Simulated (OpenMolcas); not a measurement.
**doublet C3H8Si+ at 5 levels**

We compute a comparison of 5 runs (UHF/3-21G, U-revPBE/6-31G*, UBHLYP/6-31G*, UPBE/6-31G*, UB3LYP/6-31G*) of doublet C3H8Si+. 

The results are computed with OpenMolcas 26.06.

### 1 Starting point

C3H8Si+: 12 atoms, total charge +1, spin state doublet. SMILES of the parent species: `CC(C)[SiH]`. The shape is that of a PBE0-D4/def2-TZVP optimisation. This is one conformer, not always the lowest. That shape belongs to the parent species and isn't relaxed for this state.

Bond lengths: C1–C2 1.513 Å, C2–C3 1.532 Å, C2–Si4 1.900 Å, C1–H5 1.093 Å, C1–H6 1.093 Å, C1–H7 1.096 Å, C2–H8 1.091 Å, C3–H9 1.089 Å, C3–H10 1.146 Å, C3–H11 1.090 Å, Si4–H12 1.529 Å. Some angles: C1–C2–C3 114.4°, C1–C2–Si4 122.7°, C3–C2–Si4 84.0°, C1–C2–H8 111.2°, C3–C2–H8 110.2°, Si4–C2–H8 111.4°, C2–C1–H5 111.1°, C2–C1–H6 110.7°, C2–C1–H7 112.0°, C2–C3–H9 112.0°.

### 2 The energy at UHF/3-21G (run 1)

The input, struct.xyz:

```xyz
12

C     -0.253100     0.907000    -1.062800
C      0.097600    -0.436300    -0.460200
C      0.789900    -0.357500     0.904100
Si    -1.169000    -1.505700     0.467600
H     -0.840100     0.787500    -1.976500
H     -0.850600     1.498900    -0.364400
H      0.640200     1.486400    -1.322400
H      0.694200    -1.034400    -1.150400
H      0.750400     0.645900     1.325000
H      0.284700    -1.010900     1.698600
H      1.807500    -0.747500     0.908500
H     -1.874800    -0.288600     1.067000
```

The input, job.input:

```
&GATEWAY
 BASLIB = $CurrDir
 COORD = struct.xyz
 BASIS = 3-21G
 GROUP = NoSym

&SEWARD

&SCF
 UHF
 CHARGE = 1
 SPIN = 2
 THRESHOLDS = 1e-10 1e-07 1e-07 1e-05
 PRORBITALS = 1 1
```

The basis set 3-21G is read from a file made from the Basis Set Exchange's data (not shown).

Run with:

```bash
export MOLCAS_MEM=1860
pymolcas job.input > job.log
```

Output:

```text
--- Start Module: gateway ---
[...]
--- Stop Module: gateway /rc=_RC_ALL_IS_WELL_ ---
--- Start Module: seward ---
[...]
      Basis functions           56
--- Stop Module: seward /rc=_RC_ALL_IS_WELL_ ---
--- Start Module: scf ---
[...]
       Convergence after  23 Iterations
[...]
::    Total SCF energy                               -404.6655251221
[...]
      Total spin, S                                     0.5034816369
[...]
      Total electronic charge=   39.000000
      Total            charge=    1.000000
[...]
      Dipole Moment (debye):
      Origin of the operator (angstrom)=   -0.3398   -0.5472    0.0811
                   X= -1.0078E+00               Y= -2.4279E+00               Z=  1.2056E+00           Total=  2.8921E+00
      Center of Charge (angstrom)
[...]
--- Stop Module: scf /rc=_RC_ALL_IS_WELL_ ---
[...]
```

Wall time 2.3 s (1 thread of Intel Xeon 6975P-C (Granite Rapids), shared host); peak memory 0.39 GiB.

### 3 The energy at U-revPBE/6-31G(d) (spherical functions) (run 2)

The input, input.xyz:

```xyz
12

C     -0.253100     0.907000    -1.062800
C      0.097600    -0.436300    -0.460200
C      0.789900    -0.357500     0.904100
Si    -1.169000    -1.505700     0.467600
H     -0.840100     0.787500    -1.976500
H     -0.850600     1.498900    -0.364400
H      0.640200     1.486400    -1.322400
H      0.694200    -1.034400    -1.150400
H      0.750400     0.645900     1.325000
H      0.284700    -1.010900     1.698600
H      1.807500    -0.747500     0.908500
H     -1.874800    -0.288600     1.067000
```

The input, test.inp:

```
* C3H8Si Kohn-Sham DFT

&GATEWAY
 BasLib=$CurrDir
 Coord=input.xyz
 Basis=6-31Gs
 Group=NoSym

&SEWARD
 GridInput
 Grid=UltraFine
 End of Grid

&SCF
 UHF
 Charge=1
 Spin=2
 KSDFT=revPBE
 Thresholds=1e-10 1e-07 1e-07 1e-05
 PrOrbitals=1 2
```

The basis set 6-31G* is read from a file made from the Basis Set Exchange's data (not shown).

Run with:

```bash
export MOLCAS_MEM=1860
pymolcas test.inp > test.log
```

Output:

```text
--- Start Module: gateway ---
[...]
--- Stop Module: gateway /rc=_RC_ALL_IS_WELL_ ---
--- Start Module: seward ---
[...]
      Basis functions           76
--- Stop Module: seward /rc=_RC_ALL_IS_WELL_ ---
[...]
--- Start Module: scf ---
[...]
       Convergence after  22 Iterations
[...]
::    Total KS-DFT energy                            -408.1436308558
[...]
      Total spin, S                                     0.5014357387
[...]
      Total electronic charge=   39.000000
      Total            charge=    1.000000
[...]
      Dipole Moment (debye):
      Origin of the operator (angstrom)=   -0.3398   -0.5472    0.0811
                   X= -7.1199E-02               Y= -1.1627E+00               Z=  9.3675E-01           Total=  1.4948E+00
      Center of Charge (angstrom)
[...]
--- Stop Module: scf /rc=_RC_ALL_IS_WELL_ ---
[...]
```

Run time: 50 s. Hardware: 1 thread of Intel Xeon 6975P-C (Granite Rapids), shared host; peak memory 0.43 GiB.

Run 3 isn't shown in full; the table further down has it.

### 4 A single-point energy at UPBE/6-31G(d) (spherical functions) (run 4)

The input, calc.inp:

```
* C3H8Si Kohn-Sham DFT
>>> EXPORT MOLCAS_PRINT=2

&gateway
 baslib=$CurrDir
 coord
 12
 angstrom
 C       -0.253100       0.907000      -1.062800
 C        0.097600      -0.436300      -0.460200
 C        0.789900      -0.357500       0.904100
 Si      -1.169000      -1.505700       0.467600
 H       -0.840100       0.787500      -1.976500
 H       -0.850600       1.498900      -0.364400
 H        0.640200       1.486400      -1.322400
 H        0.694200      -1.034400      -1.150400
 H        0.750400       0.645900       1.325000
 H        0.284700      -1.010900       1.698600
 H        1.807500      -0.747500       0.908500
 H       -1.874800      -0.288600       1.067000
 basis=6-31Gs
 group=NoSym

&seward
 gridinput
 Grid=UltraFine
 End of Grid

&scf
 uhf
 charge=1
 spin=2
 ksdft=PBE
 thresholds=1e-10 1e-07 1e-07 1e-05
 prorbitals=1 1
```

The basis set 6-31G* is read from a file made from the Basis Set Exchange's data (not shown).

Run with:

```bash
export MOLCAS_MEM=1860
pymolcas calc.inp > calc.log
```

Output:

```text
--- Start Module: gateway ---
[...]
--- Stop Module: gateway /rc=_RC_ALL_IS_WELL_ ---
--- Start Module: seward ---
[...]
      Basis functions           76
--- Stop Module: seward /rc=_RC_ALL_IS_WELL_ ---
[...]
--- Start Module: scf ---
[...]
       Convergence after  22 Iterations
[...]
::    Total KS-DFT energy                            -407.9149482771
[...]
      Total spin, S                                     0.5012571894
[...]
      Total electronic charge=   39.000000
      Total            charge=    1.000000
[...]
      Dipole Moment (debye):
      Origin of the operator (angstrom)=   -0.3398   -0.5472    0.0811
                   X= -4.9582E-02               Y= -1.1106E+00               Z=  9.1987E-01           Total=  1.4429E+00
      Center of Charge (angstrom)
[...]
--- Stop Module: scf /rc=_RC_ALL_IS_WELL_ ---
[...]
```

Run time: 48 s. Hardware: 1 thread of Intel Xeon 6975P-C (Granite Rapids), shared host; peak memory 0.43 GiB.

### 5 A single-point energy at UB3LYP/6-31G(d) (Cartesian functions) (run 5)

input.xyz is that of step 3.

The input, job.inp:

```
&GATEWAY
  BasLib
  $CurrDir
  Coord
  input.xyz
  Basis
  6-31Gs
  Group
  NoSym

&SEWARD
  GridInput
  Grid=UltraFine
  End of Grid

&SCF
  UHF
  Charge
  1
  Spin
  2
  KSDFT
  B3LYP
  Thresholds
  1e-10 1e-07 1e-07 1e-05
  PrOrbitals
  1 2
```

The basis set 6-31G* is read from a file made from the Basis Set Exchange's data (not shown).

Run with:

```bash
export MOLCAS_MEM=1860
pymolcas job.inp > job.log
```

Output:

```text
--- Start Module: gateway ---
[...]
--- Stop Module: gateway /rc=_RC_ALL_IS_WELL_ ---
--- Start Module: seward ---
[...]
      Basis functions           80
--- Stop Module: seward /rc=_RC_ALL_IS_WELL_ ---
[...]
--- Start Module: scf ---
[...]
       Convergence after  21 Iterations
[...]
::    Total KS-DFT energy                            -408.2617165729
[...]
      Total spin, S                                     0.5020940296
[...]
      Total electronic charge=   39.000000
      Total            charge=    1.000000
[...]
      Dipole Moment (debye):
      Origin of the operator (angstrom)=   -0.3398   -0.5472    0.0811
                   X= -2.2665E-01               Y= -1.4026E+00               Z=  9.6746E-01           Total=  1.7189E+00
      Center of Charge (angstrom)
[...]
--- Stop Module: scf /rc=_RC_ALL_IS_WELL_ ---
[...]
```

Run time: 53 s. Hardware: 1 thread of Intel Xeon 6975P-C (Granite Rapids), shared host; peak memory 0.45 GiB.

### 6 The series

```csv
run,level,integration grid,Cartesian functions,energy (Eh),HOMO energy (eV),LUMO energy (eV),⟨S²⟩,wall time
1,UHF/3-21G,–,no,-404.665525,-16.23,-6.60,0.757,2.3 s
2,U-revPBE/6-31G* (spherical functions),UltraFine,no,-408.143631,-12.14,-10.83,0.753,50 s
3,UBHLYP/6-31G* (spherical functions),UltraFine,no,-408.153644,-14.51,-9.31,0.758,45 s
4,UPBE/6-31G* (spherical functions),UltraFine,no,-407.914948,-12.15,-10.91,0.753,48 s
5,UB3LYP/6-31G* (Cartesian functions),UltraFine,yes,-408.261717,-13.13,-10.44,0.754,53 s
```

### 7 What came out

| quantity | value |
| --- | --- |
| run 5: total energy | -408.26172 Eh |
| run 5: HOMO energy (highest over α and β) | -13.13 eV |
| run 5: LUMO energy (lowest over α and β) | -10.44 eV |
| run 5: ⟨S²⟩ | 0.754 |

**Reading.** Totals of different functionals can't be ranked against each other. All runs together took 3.3 min, the longest 53 s.
